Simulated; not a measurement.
# TaV2: gaps at several levels of theory, part 3 of 4

Aim: the band edges of TaV2 at several levels of theory, all at one geometry, and what each level costs.

DFT PBE, scalar-relativistic, plane waves, PAW. The steps go on from the part before. Steps at another level of theory say so in their titles or inputs.

## 4. The relaxation

Contents of input.yaml:

```yaml
crystal:
  lattice:
    - [5.0822602056, 2.8e-09, 0.0]
    - [-2.5411301053, 4.4013664453, 0.0]
    - [0.0, 0.0, 8.1167801078]
  atoms:
    - { symbol: Ta, position: [0.6666666667, 0.3333333333, 0.4379146407] }
    - { symbol: Ta, position: [0.3333333333, 0.6666666667, 0.9379146407] }
    - { symbol: Ta, position: [0.3333333333, 0.6666666667, 0.5620853593] }
    - { symbol: Ta, position: [0.6666666667, 0.3333333333, 0.0620853593] }
    - { symbol: V, position: [0.339535551, 0.1697677755, 0.75] }
    - { symbol: V, position: [0.1697677755, 0.8302322245, 0.25] }
    - { symbol: V, position: [0.1697677755, 0.339535551, 0.25] }
    - { symbol: V, position: [0.8302322245, 0.660464449, 0.75] }
    - { symbol: V, position: [0.0, 0.0, 0.0] }
    - { symbol: V, position: [0.660464449, 0.8302322245, 0.25] }
    - { symbol: V, position: [0.8302322245, 0.1697677755, 0.75] }
    - { symbol: V, position: [0.0, 0.0, 0.5] }
basis:
  ecutwfc: 420
kpoints:
  mp_grid: { grid: [9, 9, 6] }
hamiltonian:
  xc: pbe
scf:
  occupations: { method: gaussian, width: 0.1 }
output:
  forces: true
  stress: true
  eigenvalues: true
  write_density: true
  write_potential: true
  elf: true
  volumetric_format: npy
relax:
  adjacent_minimum: "off"
  f_tol: 0.005
  max_steps: 80
  cell: { stress_tol: 0.05 }
```

Run with:

```bash
$ dft run input.yaml --threads 4 --pin off --max-ram 10240MiB --backend cpu --events-out ev --progress --plain --runs-dir out
```

Standard output:

```text
Warning: RAYON_NUM_THREADS=4 ignored (pool sized by the plan → 4); use --threads N
Engine: dft, aarch64-unknown-linux-gnu
Pseudopotentials: kind: paw
Pseudopotential: Ta, paw, valence charge 13, recommended cutoff 420 eV (normal), Ta.paw
Pseudopotential: V, paw, valence charge 13, recommended cutoff 420 eV (normal), V.paw
Functional definition: PBE
  parameter kappa = 0.804
  parameter beta = 0.06672455060314922
  exchange = pbe_x(kappa = kappa, mu = beta*pi^2/3)
  correlation = pbe_c(beta = beta)
Crystal: 12 atoms, lattice volume = 181.563 Å³
Basis set: ecut = 420 eV, 3561 PW (Γ), exchange–correlation on 72×72×120 points (8 copies of the dense FFT grid, shifted against one another)
Bands: 94, of which v1, the nominal top of the filled ones, is band 78 counted from 1 (77 counted from 0)
Symmetry: 24 space group operations
Space group: P63/mmc (ITA 194), of the structure as read, at distance tolerance 5.7e-5 Å
k-points: 48 of 486
Non-local potential: Ta, projectors of the file, l = 0: 3, l = 1: 2, l = 2: 2, l = 3: 1
Non-local potential: V, projectors of the file, l = 0: 3, l = 1: 2, l = 2: 3, l = 3: 1
PAW form: soft (Blöchl's): semilocal exchange-correlation on the pseudo side does not see the compensation charge
PAW one-centre angular grid: Ta, 590 points (default); XC on 64 Gauss nodes
PAW one-centre angular grid: V, 590 points (default); XC on 64 Gauss nodes
Initial density: superposition of atomic densities (neutral atoms: chi_scale 0, normalization atom), corrected by the library's trained network
Initial wavefunctions: pseudopotential atomic-orbital guess
Functional: x = pbe(κ = 0.804, μ = 0.2195149727645171), c = pbe(β = 0.06672455060314922)
SCF iter   1: F=—  HF=-63029.803637 eV  |F-HF|=—  |Δ(HF+E_count)|=         —  Δρ=5.09e-3  dr2=4.77e-2  ethr=1.77e-3  ⟨swp⟩=6.5  Hψ=18290  notcnv=0
preconditioner: auto → Kerker (q_TF=auto, 2.660 Å⁻¹)  [metal: Δε(μ)=0.003 eV  Ē_g=3.219 eV  σ=0.100 eV  W_gap=0.02  n_scr=54 (ndim 8)  ℏωp=21.3 eV  f_vac=0.000  D(μ)=10.03/eV (n_scr^D=98)]
SCF iter   2: F=—  HF=-63029.805084 eV  |F-HF|=—  |Δ(HF+E_count)|=   1.45e-3  Δρ=3.02e-3  dr2=1.94e-2  ethr=3.06e-5  ⟨swp⟩=2.0  Hψ=5647  notcnv=0  defer=2
SCF iter   3: F=—  HF=-63029.803188 eV  |F-HF|=—  |Δ(HF+E_count)|=   1.90e-3  Δρ=1.18e-3  dr2=3.76e-3  ethr=1.24e-5  ⟨swp⟩=2.0  Hψ=5495  notcnv=0  defer=2
SCF iter   4: F=—  HF=-63029.802901 eV  |F-HF|=—  |Δ(HF+E_count)|=   2.87e-4  Δρ=4.21e-4  dr2=4.42e-4  ethr=2.41e-6  ⟨swp⟩=1.9  Hψ=4626  notcnv=0  defer=2
SCF iter   5: F=—  HF=-63029.802862 eV  |F-HF|=—  |Δ(HF+E_count)|=   3.84e-5  Δρ=1.06e-4  dr2=2.63e-5  ethr=2.84e-7  ⟨swp⟩=2.0  Hψ=4735  notcnv=0  defer=2
SCF iter   6: F=—  HF=-63029.802616 eV  |F-HF|=—  |Δ(HF+E_count)|=   2.47e-4  Δρ=1.61e-5  dr2=4.27e-7  ethr=1.69e-8  ⟨swp⟩=2.0  Hψ=5445  notcnv=0  defer=2
SCF iter   7: F=-63029.802616 eV  HF=-63029.802616 eV  |F-HF|=2.18e-8  |Δ(HF+E_count)|=   3.64e-8  Δρ=3.88e-6  dr2=2.59e-8  ethr=6.41e-11  ⟨swp⟩=13.6  Hψ=29605  notcnv=0
SCF 1 converged in 7 iterations: F = -63029.802616 eV  dr2 = 2.59e-8
relax step   1: F+E_penalty+E_count = -63029.80261580 eV  Δ(F+E_penalty+E_count) = +0.000e0 eV  max|allowed force component| = 3.340e-3 eV/Å  Δτ_max = 0.0000 Å  P = -0.181 GPa  Ω = 181.563 Å³  (7 SCF iters, dr2 threshold 1.00e-7 eV, accepted)
[... 14 lines left out ...]
relax step   2: F+E_penalty+E_count = -63029.80292502 eV  Δ(F+E_penalty+E_count) = -3.092e-4 eV  max|allowed force component| = 7.276e-3 eV/Å  Δτ_max = 0.0003 Å  P = +0.140 GPa  Ω = 181.269 Å³  energy of the carried Pulay correction = +1.508e-4 eV  (6 SCF iters, dr2 threshold 2.66e-7 eV, accepted)
[... 12 lines left out ...]
relax step   3: F+E_penalty+E_count = -63029.80291973 eV  Δ(F+E_penalty+E_count) = +5.291e-6 eV  max|allowed force component| = 1.314e-2 eV/Å  Δτ_max = 0.0013 Å  P = +0.034 GPa  Ω = 181.367 Å³  energy of the carried Pulay correction = +9.983e-5 eV  (6 SCF iters, accepted)
[... 11 lines left out ...]
relax step   4: F+E_penalty+E_count = -63029.80293164 eV  Δ(F+E_penalty+E_count) = -1.191e-5 eV  max|allowed force component| = 3.535e-3 eV/Å  Δτ_max = 0.0007 Å  P = -0.006 GPa  Ω = 181.404 Å³  energy of the carried Pulay correction = +8.028e-5 eV  (6 SCF iters, dr2 threshold 1.08e-8 eV, accepted)
[... 16 lines left out ...]
relax step   5: F+E_penalty+E_count = -63029.80286382 eV  Δ(F+E_penalty+E_count) = +6.782e-5 eV  max|allowed force component| = 3.543e-3 eV/Å  Δτ_max = 0.0000 Å  P = -0.006 GPa  Ω = 181.404 Å³  stress off target by 9.66e-3 GPa  SCF on the basis re-selected at this cell (its energy is not comparable with the rows above)  (8 SCF iters)
basis re-selected at this cell: Δ(F+E_penalty+E_count) = +6.782e-5 eV, ΔP = -0.000 GPa vs the last step (what re-selecting the basis moved, of the pressure what is left beyond the Pulay correction that the steps carried, after the strain that the cell walked since its last selection, with what the two solves' SCF thresholds leave and, on support functions, any second-order correction that the steps lacked; it is no measure of the basis error at this ecutwfc). This SCF's stress stands 9.66e-3 GPa from its target on what of the cell is left free (relax.cell.stress_tol is 5.00e-2 GPa) and its largest allowed force component is 3.54e-3 eV/Å (relax.f_tol is 5.00e-3 eV/Å): within both
SCF converged after 8 iterations
Free energy (F): -63029.802864 eV
Harris-Foulkes:  -63029.802864 eV  (|F-HF|=7.28e-12)
Internal energy: -63029.750734 eV  (E = F + TS)
E sigma→0 (E₀):  -63029.776799 eV
Entropy (-TS):   -0.052130 eV (-4.344 meV/atom)
Fermi energy:    17.105073 eV
--- Per-component energies (eV) ---
  E_band       = -1583.798495
  E_kinetic    = 4150.662049
  E_local      = -9916.783123  (includes V_loc(G=0)·N_el)
  E_nonlocal   = -311.229969
  E_hartree    = 4332.630454
  E_xc         = -1917.708929
  E_vxc        = -2139.593727  (∫ρ·V_xc dr)
  E_paw        = -42486.558380  (= ΣΔE_a)
  E_vpaw       = -2032.117517  (= ΣTr[D̂ρ^β])
  E_aug_tail   = 0.002860  (compensation charges beyond the density's cutoff)
  E_ewald      = -16880.765697
  E_smearing   = -0.052130  (= −TS)
  E_closure    = -0.000000  (closes the sum)
  Σ components = -63029.802864   (vs F -63029.802864, Δ=0.00e0)
--- Forces (eV/Å), atoms counted from 1 ---
  atom   1  Ta    -0.00000000     0.00000000    -0.00100687
  atom   2  Ta     0.00000000    -0.00000000    -0.00100687
  atom   3  Ta     0.00000000    -0.00000000     0.00100687
  atom   4  Ta     0.00000000     0.00000000     0.00100687
  atom   5  V      0.00306798     0.00177130     0.00000000
  atom   6  V      0.00306798    -0.00177130     0.00000000
  atom   7  V     -0.00000000     0.00354260     0.00000000
  atom   8  V      0.00000000    -0.00354260     0.00000000
  atom   9  V      0.00000000     0.00000000     0.00000000
  atom  10  V     -0.00306798    -0.00177130     0.00000000
  atom  11  V     -0.00306798     0.00177130     0.00000000
  atom  12  V     -0.00000000    -0.00000000     0.00000000
  max |Σ_I F_I| component: 3.21e-17 eV/Å
--- Stress (GPa, compression-positive) ---
       -0.009657       0.000000       0.000000
       -0.000000      -0.009657       0.000000
        0.000000       0.000000       0.000002
  P = ⅓ Tr σ = -0.0064 GPa (-0.064 kbar)
--- Band table (eV; the first three rows and the last of 48) ---
  k-point 0: bands = ["-50.0780", "-50.0665", "-50.0514", "-50.0403", "-46.4772", "-46.4252", "-46.2841", "-46.2611", "-46.2611", "-46.2609", "-46.2609", "-46.2299", "-20.9662", "-20.8023", "-20.6536", "-20.4535", "-20.4535", "-20.4194", "-20.4194", "-20.4096", "-20.4096", "-20.2946", "-20.1587", "-20.1587", "-20.1371", "-20.1371", "-19.9981", "-19.8990", "-19.8988", "-19.8985", "-19.8985", "-19.8100", "-19.7995", "-19.7995", "-19.7773", "-19.7773", "-16.6663", "-16.6613", "-16.6346", "-16.6346", "-16.6252", "-16.6252", "-16.4495", "-16.4282", "-16.4197", "-16.4197", "-16.4047", "-16.4047", "10.0908", "12.3869", "12.9861", "13.7460", "13.8457", "14.4471", "14.4471", "14.4796", "14.5352", "14.5352", "15.0714", "15.1620", "15.4588", "15.4588", "15.9400", "15.9400", "16.0433", "16.0433", "16.1636", "16.3032", "16.3032", "16.3387", "16.3387", "16.4843", "16.4843", "16.9746", "16.9746", "17.0505", "17.0505", "17.4750", "17.8677", "18.2304", "18.2304", "18.3593", "18.3593", "18.4343", "18.5289", "18.7457", "18.7457", "18.8381", "18.8381", "19.1595", "19.1595", "19.2020", "19.2194", "19.3518"]
[... 3 lines left out ...]
--- Relaxed structure (4 steps of the walk, 4 accepted, 1 SCFs on fresh bases) ---
  F+E_penalty+E_count = -63029.80286382 eV   max|allowed force component| = 3.543e-3 eV/Å   (the final SCF, on the basis selected at the relaxed cell)
  cell:  # Å, volume = 181.4038 Å³
    - [5.083843040056378, 2.8442614113561007e-9, 0.0]
    - [-2.5419215224913914, 4.402737220119401, 0.0]
    - [0.0, 0.0, 8.104596626560426]
  atoms:
    - { symbol: Ta, position: [0.6666666666666669, 0.3333333333333334, 0.43794862550597546] }
    - { symbol: Ta, position: [0.3333333333333334, 0.666666666666667, 0.9379486255059754] }
    - { symbol: Ta, position: [0.3333333333333334, 0.666666666666667, 0.5620513744940245] }
    - { symbol: Ta, position: [0.6666666666666669, 0.3333333333333334, 0.062051374494024515] }
    - { symbol: V, position: [0.3395067341986425, 0.1697533670993213, 0.75] }
    - { symbol: V, position: [0.1697533670993212, 0.8302466329006788, 0.25] }
    - { symbol: V, position: [0.1697533670993213, 0.3395067341986426, 0.25] }
    - { symbol: V, position: [0.8302466329006789, 0.6604932658013576, 0.75] }
    - { symbol: V, position: [2.084023618364844e-22, -2.694268111868888e-21, 0.0] }
    - { symbol: V, position: [0.6604932658013576, 0.8302466329006789, 0.25] }
    - { symbol: V, position: [0.8302466329006789, 0.16975336709932126, 0.75] }
    - { symbol: V, position: [2.0840236183647857e-22, -2.694268111868894e-21, 0.5] }
```

It took 57 s on 4 threads of Arm Neoverse V2, shared host; peak memory 1.1 GiB.

The steps of the relaxation:

| step | energy from step 1 (eV/cell) | largest force component (eV/Å) | pressure (GPa) | volume (Å³) |
| --- | --- | --- | --- | --- |
| 1 | 0.0000 | 0.0033 | -0.18 | 181.56 |
| 2 | -0.0003 | 0.0073 | 0.14 | 181.27 |
| 3 | -0.0003 | 0.0131 | 0.03 | 181.37 |
| 4 | -0.0003 | 0.0035 | -0.01 | 181.40 |
| 5 | -0.0002 | 0.0035 | -0.01 | 181.40 |

Step 1 is the start. Step 5 repeats the geometry before it on a plane-wave basis chosen anew for that cell, so its energy need not be comparable with the rows above.

|  | before | after | change |
| --- | --- | --- | --- |
| a (Å) | 5.082 | 5.084 | 0.0 % |
| b (Å) | 5.082 | 5.084 | 0.0 % |
| c (Å) | 8.117 | 8.105 | -0.2 % |
| volume (Å³/atom) | 15.13 | 15.12 | -0.1 % |
| shortest distance (Å) | 2.494 | 2.495 | 0.0 % |
| space group (0.01 Å) | P6_3/mmc | P6_3/mmc | same |

The run keeps the 24 symmetry operations of the start, so it could not have lowered the symmetry.

Density in a lattice plane of the grid's cell (edges 5.08 and 8.10 Å, at 0.333 of the third edge), which holds Ta and V.

Ten even steps from ' ' (0.23 e/Å³) to '@' (14.82 e/Å³):
```
                                
                                
                                
                                
              ..            ..  
                                
                                
                                
                                
                  ..::::..      
                  ::::::::..    
                  ..::::::      
                    ....        
  ..==++::                      
  --%%@@++                      
  ..==++::                      
                    ....        
                  ::::::::      
                  ::::::::..    
                  ..::::..      
```
Columns run along the first of these edges and rows up along the second, over one cell in 16 and 20 even steps from the bottom left corner. Atoms in the plane (fractional): Ta at (0.67, 0.44), Ta at (0.67, 0.06), V at (0.17, 0.25).

ELF in the same plane.

Values, 12 rows by 8 columns:
```
0.52 0.41 0.45 0.52 0.35 0.22 0.24 0.43
0.14 0.47 0.33 0.14 0.17 0.51 0.37 0.16
0.22 0.32 0.20 0.37 0.29 0.33 0.22 0.42
0.14 0.47 0.33 0.15 0.17 0.51 0.37 0.17
0.53 0.41 0.45 0.53 0.36 0.21 0.23 0.44
0.55 0.38 0.44 0.48 0.27 0.69 0.68 0.21
0.53 0.41 0.46 0.42 0.46 0.36 0.62 0.22
0.14 0.45 0.31 0.24 0.20 0.44 0.34 0.28
0.22 0.74 0.73 0.16 0.53 0.31 0.38 0.48
0.14 0.47 0.32 0.24 0.20 0.43 0.32 0.28
0.53 0.40 0.45 0.42 0.45 0.36 0.62 0.22
0.55 0.38 0.44 0.48 0.27 0.73 0.70 0.20
```
Columns run along the first of these edges and rows up along the second, over one cell in 8 and 12 even steps from the bottom left corner. Atoms in the plane (fractional): Ta at (0.67, 0.44), Ta at (0.67, 0.06), V at (0.17, 0.25).

Both are smooth fields of the valence electrons: close to the nuclei they are not physical.

Outside the cores ELF peaks at 0.61 between the atoms, 1.7 Å from V.

## 5. Levels with PBE

Contents of input.yaml:

```yaml
crystal:
  lattice:
    - [5.0838430401, 2.8e-09, 0.0]
    - [-2.5419215225, 4.4027372201, 0.0]
    - [0.0, 0.0, 8.1045966266]
  atoms:
    - { symbol: Ta, position: [0.6666666667, 0.3333333333, 0.4379486255] }
    - { symbol: Ta, position: [0.3333333333, 0.6666666667, 0.9379486255] }
    - { symbol: Ta, position: [0.3333333333, 0.6666666667, 0.5620513745] }
    - { symbol: Ta, position: [0.6666666667, 0.3333333333, 0.0620513745] }
    - { symbol: V, position: [0.3395067342, 0.1697533671, 0.75] }
    - { symbol: V, position: [0.1697533671, 0.8302466329, 0.25] }
    - { symbol: V, position: [0.1697533671, 0.3395067342, 0.25] }
    - { symbol: V, position: [0.8302466329, 0.6604932658, 0.75] }
    - { symbol: V, position: [0.0, 0.0, 0.0] }
    - { symbol: V, position: [0.6604932658, 0.8302466329, 0.25] }
    - { symbol: V, position: [0.8302466329, 0.1697533671, 0.75] }
    - { symbol: V, position: [0.0, 0.0, 0.5] }
basis:
  ecutwfc: 420
kpoints:
  mp_grid: { grid: [9, 9, 6] }
  band_path:
    path:
      - [0.0, 0.0, 0.0]
      - [0.5, 0.0, 0.0]
      - [0.3333333333, 0.3333333333, 0.0]
      - [0.0, 0.0, 0.5]
      - [0.5, 0.0, 0.5]
      - [0.3333333333, 0.3333333333, 0.5]
      - [0.22222222, 0.33333333, 0.0]
    npoints: 1
hamiltonian:
  xc: pbe
scf:
  occupations: { method: gaussian, width: 0.1 }
  n_extra_bands: 9
output:
  forces: true
  stress: true
  eigenvalues: true
```

Run with:

```bash
$ dft run input.yaml --threads 4 --pin off --max-ram 10240MiB --backend cpu --events-out ev --progress --plain --runs-dir out
```

Standard output, cut to the lines that bear on the results:

```text
Warning: RAYON_NUM_THREADS=4 ignored (pool sized by the plan → 4); use --threads N
scf.n_extra_bands = 9 over 78 filled bands (N_el = 156.0): the run solves 87 bands
[...]
[... 4 set-up lines as earlier in the session ...]
[...]
Crystal: 12 atoms, lattice volume = 181.404 Å³
[...]
  atom   5  V      0.00301290     0.00173950     0.00000000
  atom   6  V      0.00301290    -0.00173950     0.00000000
  atom   7  V     -0.00000000     0.00347900     0.00000000
  atom   8  V      0.00000000    -0.00347900     0.00000000
[...]
--- Stress (GPa, compression-positive) ---
       -0.009690      -0.000000       0.000000
       -0.000000      -0.009690       0.000000
        0.000000       0.000000      -0.000131
  P = ⅓ Tr σ = -0.0065 GPa (-0.065 kbar)
--- Band table (eV; the first three rows and the last of 48) ---
[...]
```

It took 11 s on 4 threads of Arm Neoverse V2, shared host; peak memory 1 GiB.

Levels at named points, in eV from the top of the last band filled by count:

| point | band 76 | band 77 | band 78 | band 79 | band 80 | band 81 |
| --- | --- | --- | --- | --- | --- | --- |
| Γ | -0.42 | -0.42 | 0.00 | 0.39 | 0.76 | 0.76 |
| M | -0.63 | -0.61 | -0.51 | -0.43 | -0.34 | -0.21 |
| K | -0.78 | -0.70 | -0.70 | -0.39 | -0.39 | -0.32 |
| A | -0.35 | -0.35 | -0.35 | 0.73 | 0.73 | 0.97 |
| L | -0.68 | -0.57 | -0.57 | -0.40 | -0.40 | 0.40 |
| H | -0.80 | -0.60 | -0.60 | -0.24 | -0.24 | 0.00 |
| bottom* | -0.74 | -0.62 | -0.56 | -0.55 | -0.24 | -0.14 |

* Points where the relaxation's level has its edges, typed into the path; another level's edges can lie beside them.

[end of part 3 of 4]
